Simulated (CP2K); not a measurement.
**GFN2-xTB run of C2H8AlClSi (SMILES C[CH2][Al]([SiH3])[Cl])**

What is the vertical ionisation energy of C2H8AlClSi at GFN2-xTB? 

The results are computed with CP2K 2026.2.

3 further runs of the same task are left out: 1 that didn't finish, 2 set aside as unsound or not needed.

### Step 1. Starting point

C2H8AlClSi has 13 atoms, charge 0, and is taken as a singlet. As SMILES, `C[CH2][Al]([SiH3])[Cl]`. Geometry: a rough force-field guess. This is one conformer, not always the lowest.

Bond lengths: C1–C2 1.480 Å, C2–Al3 2.001 Å, Al3–Si4 2.340 Å, Al3–Cl5 2.221 Å, C1–H6 1.152 Å, C1–H7 1.070 Å, C1–H8 1.144 Å, C2–H9 1.145 Å, C2–H10 1.107 Å, Si4–H11 1.517 Å, Si4–H12 1.508 Å, Si4–H13 1.358 Å. Some angles: C1–C2–Al3 110.0°, C2–Al3–Si4 120.0°, C2–Al3–Cl5 120.5°, Si4–Al3–Cl5 119.4°, C1–C2–H9 107.4°, C1–C2–H10 111.6°, Al3–C2–H9 111.1°, Al3–C2–H10 109.7°, C2–C1–H6 110.1°, C2–C1–H7 114.0°.

### Step 2. Energy and forces at GFN2-xTB

The input, molecule.xyz:

```xyz
13

C     -1.074300     1.197700     0.935600
C      0.322700     1.337000     0.467400
Al     0.689800     0.019600    -0.992800
Si     0.492700    -2.274100    -0.576200
Cl     1.415200     0.708400    -2.976300
H     -1.310200     2.003300     1.724200
H     -1.306800     0.230700     1.329200
H     -1.770100     1.470700     0.069200
H      1.005100     1.154300     1.368600
H      0.531600     2.362300     0.105900
H     -0.588100    -2.818700    -1.491300
H     -0.035200    -2.465100     0.823700
H      1.648000    -2.961000    -0.772600
```

The input, job.inp:

```
&global
    project_name job
    run_type ENERGY_FORCE
    print_level MEDIUM
&end global

&force_eval
    method QS
    &dft
        charge 0
        multiplicity 1
        &qs
            method XTB
            eps_default 1.0E-10
            &xtb
                gfn_type TBLITE
                &tblite
                    method GFN2
                &end tblite
                check_atomic_charges F
            &end xtb
        &end qs
        &poisson
            periodic NONE
            poisson_solver ANALYTIC
        &end poisson
        &scf
            scf_guess ATOMIC
            eps_scf 1.0E-06
            max_scf 150
            added_mos 4
            &diagonalization
                algorithm STANDARD
            &end diagonalization
            &mixing
                method DIRECT_P_MIXING
                alpha 0.4
            &end mixing
        &end scf
        &print
            &moments
                periodic F
                reference COM
                max_moment 1
            &end moments
            &mo ON
                energies T
                occupation_numbers T
                ndigits 6
                &each
                    qs_scf 0
                &end each
                add_last NUMERIC
            &end mo
            &hirshfeld OFF
            &end hirshfeld
        &end print
    &end dft
    &subsys
        &cell
            abc [angstrom] 13.4 15.3 14.7
            periodic NONE
        &end cell
        &topology
            coord_file_name molecule.xyz
            coord_file_format XYZ
            &center_coordinates
            &end center_coordinates
        &end topology
    &end subsys
    &print
        &forces ON
        &end forces
    &end print
&end force_eval
```

The run is started by

```sh
OMP_NUM_THREADS=1 cp2k.psmp -i job.inp > job.out 2>&1
```

Log:

```text
CP2K| version string:                                       CP2K version 2026.2
[...]
 GLOBAL| Method name                                                        CP2K
[...]
 GLOBAL| Run type                                                   ENERGY_FORCE
[...]
                             - Atoms:                                         13
[...]
                             - Spherical basis functions:                     43
[...]
 Number of electrons:                                                         30
[...]
  *** SCF run converged in    20 steps ***
[...]
  Fermi energy:                                                -0.26411329597387
[...]
 TB_DIPOLE| Moment [Debye]         -0.39892380      -1.38473995       2.12724255
 TB_DIPOLE| Derivative [a.u.]       0.00000000       0.00000000       0.00000000
[...]
 ENERGY| Total FORCE_EVAL ( QS ) energy [hartree]            -15.725266091845947
 FORCES| Atomic forces [hartree/bohr]
 FORCES|   Atom     x               y               z               |f|
 FORCES|      1 -4.51520313E-02  4.93035426E-02  9.57597261E-04   6.68615154E-02
 FORCES|      2  4.23664937E-02 -3.94071416E-03  3.83476576E-03   4.27218263E-02
 FORCES|      3  1.80071057E-02  2.70215332E-02 -3.52646643E-02   4.79376226E-02
 FORCES|      4 -6.40073657E-02  1.49888086E-02  9.21337784E-03   6.63814249E-02
 FORCES|      5 -1.23443362E-02 -1.04304887E-02  3.24694786E-02   3.62690608E-02
 FORCES|      6  3.76719490E-03 -2.34177572E-02 -1.41181304E-02   2.76026216E-02
 FORCES|      7 -3.79535900E-03 -8.25815143E-03  1.90748952E-03   9.28656724E-03
 FORCES|      8  1.07534029E-02 -1.29752865E-02  2.01823961E-02   2.62930190E-02
 FORCES|      9 -9.07806060E-03  6.85841005E-03 -1.74466570E-02   2.08287017E-02
 FORCES|     10 -1.35294373E-03 -1.45087946E-03  5.85046427E-03   6.17765652E-03
 FORCES|     11  8.18794020E-03 -9.40266143E-04  7.21389788E-03   1.09529351E-02
 FORCES|     12  4.68084699E-03 -2.57415091E-03 -8.26979362E-03   9.84510376E-03
 FORCES|     13  4.79671122E-02 -3.41846000E-02 -6.53022185E-03   5.92627583E-02
[...]
```

Wall time 0.22 s (1 thread of Arm Neoverse V2, shared host).

### Step 3. The doublet cation, same level

molecule.xyz is that of step 2.

The input, run.inp:

```
&GLOBAL
   PROJECT run
   RUN_TYPE ENERGY_FORCE
   PRINT_LEVEL MEDIUM
&END GLOBAL

&FORCE_EVAL
   METHOD QS
   &DFT
      CHARGE 1
      MULTIPLICITY 2
      UKS T
      &QS
         METHOD XTB
         EPS_DEFAULT 1.0E-10
         &XTB
            GFN_TYPE TBLITE
            &TBLITE
               METHOD GFN2
            &END TBLITE
            CHECK_ATOMIC_CHARGES F
         &END XTB
      &END QS
      &POISSON
         PERIODIC NONE
         POISSON_SOLVER ANALYTIC
      &END POISSON
      ! self-consistent field
      &SCF
         SCF_GUESS ATOMIC
         EPS_SCF 1.0E-06
         MAX_SCF 150
         ADDED_MOS 2
         &DIAGONALIZATION
            ALGORITHM STANDARD
         &END DIAGONALIZATION
         &MIXING
            METHOD DIRECT_P_MIXING
            ALPHA 0.4
         &END MIXING
         &SMEAR ON
            METHOD FERMI_DIRAC
            ELECTRONIC_TEMPERATURE [K] 300
         &END SMEAR
      &END SCF
      ! extra output
      &PRINT
         &MOMENTS
            PERIODIC F
            REFERENCE COM
            MAX_MOMENT 1
         &END MOMENTS
         &MO ON
            ENERGIES T
            OCCUPATION_NUMBERS T
            NDIGITS 6
            &EACH
               QS_SCF 0
            &END EACH
            ADD_LAST NUMERIC
         &END MO
         &HIRSHFELD OFF
         &END HIRSHFELD
      &END PRINT
   &END DFT
   &SUBSYS
      ! vacuum box
      &CELL
         ABC [angstrom] 13.4 15.3 14.7
         PERIODIC NONE
      &END CELL
      &TOPOLOGY
         COORD_FILE_NAME molecule.xyz
         COORD_FILE_FORMAT XYZ
         &CENTER_COORDINATES
         &END CENTER_COORDINATES
      &END TOPOLOGY
   &END SUBSYS
   &PRINT
      &FORCES ON
      &END FORCES
   &END PRINT
&END FORCE_EVAL
```

The run is started by

```sh
OMP_NUM_THREADS=1 cp2k.psmp run.inp > run.out
```

Log:

```text
CP2K| version string:                                       CP2K version 2026.2
[...]
 GLOBAL| Method name                                                        CP2K
[...]
 GLOBAL| Run type                                                   ENERGY_FORCE
[...]
                             - Atoms:                                         13
[...]
                             - Spherical basis functions:                     43
[...]
 Number of electrons:                                                         15
[...]
  *** SCF run converged in    29 steps ***
[...]
  Fermi energy:                                                -0.53877803249713
[...]
 TB_DIPOLE| Moment [Debye]         -1.82290487      -3.07257099       5.35057607
 TB_DIPOLE| Derivative [a.u.]       0.00000000       0.00000000       0.00000000
[...]
 ENERGY| Total FORCE_EVAL ( QS ) energy [hartree]            -15.281860590510375
 FORCES| Atomic forces [hartree/bohr]
 FORCES|   Atom     x               y               z               |f|
 FORCES|      1 -4.13142166E-02  4.19500680E-02 -8.16941963E-03   5.94425110E-02
 FORCES|      2  3.02905239E-02  6.21822153E-03  2.81136949E-02   4.17918887E-02
 FORCES|      3  2.55903845E-02  4.47526955E-02 -5.85403565E-02   7.80041337E-02
 FORCES|      4 -6.69242106E-02 -1.22794940E-02  1.49720126E-02   6.96691977E-02
 FORCES|      5 -1.69108157E-02 -1.72966036E-02  4.46403336E-02   5.07730989E-02
 FORCES|      6  6.68875601E-03 -2.27020479E-02 -1.58764011E-02   2.84988166E-02
 FORCES|      7 -4.84345169E-03 -8.42539811E-03  4.85916274E-03   1.08654416E-02
 FORCES|      8  1.03288452E-02 -1.10873866E-02  2.14529366E-02   2.62648753E-02
 FORCES|      9 -7.14301217E-03  2.26228715E-03 -1.95801346E-02   2.09647856E-02
 FORCES|     10  6.39971444E-04 -6.17210507E-03 -2.34769320E-03   6.63446364E-03
 FORCES|     11  6.89252288E-03  6.27047065E-03  4.10515630E-03   1.01822386E-02
 FORCES|     12  3.69015678E-03  4.32807384E-03 -4.87240705E-03   7.48931444E-03
 FORCES|     13  5.30145460E-02 -2.78187813E-02 -8.75688479E-03   6.05071047E-02
[...]
```

It took 0.28 s on 1 thread of Arm Neoverse V2, shared host.

### Step 4. Summary of results

At GFN2-xTB:

| quantity | value |
| --- | --- |
| singlet C2H8AlClSi: total energy | -15.72527 Eh |
| singlet C2H8AlClSi: dipole moment (from atomic charges alone) | 2.57 D |
| singlet C2H8AlClSi: HOMO energy | -9.58 eV |
| singlet C2H8AlClSi: LUMO energy | -6.29 eV |
| singlet C2H8AlClSi: HOMO–LUMO gap | 3.29 eV |
| singlet C2H8AlClSi: largest force on an atom | 3.438 eV/Å |
| doublet cation: total energy | -15.28186 Eh |
| doublet cation: HOMO energy (highest over α and β) | -14.78 eV |
| doublet cation: LUMO energy (lowest over α and β) | -14.54 eV |
| doublet cation: largest force on an atom | 4.011 eV/Å |
| vertical ionisation energy (to the doublet cation) | 12.066 eV |

In words: The vertical ionisation energy comes to 12.07 eV (1164 kJ/mol). The largest force (singlet C2H8AlClSi) is 3.44 eV/Å: the shape isn't a stationary point for this species at this level. xTB total energies overstate such differences by several eV unless an empirical shift is taken off; none is applied here. The dipole (singlet C2H8AlClSi) comes from point charges on the atoms alone, without atomic dipoles, so it is partial.
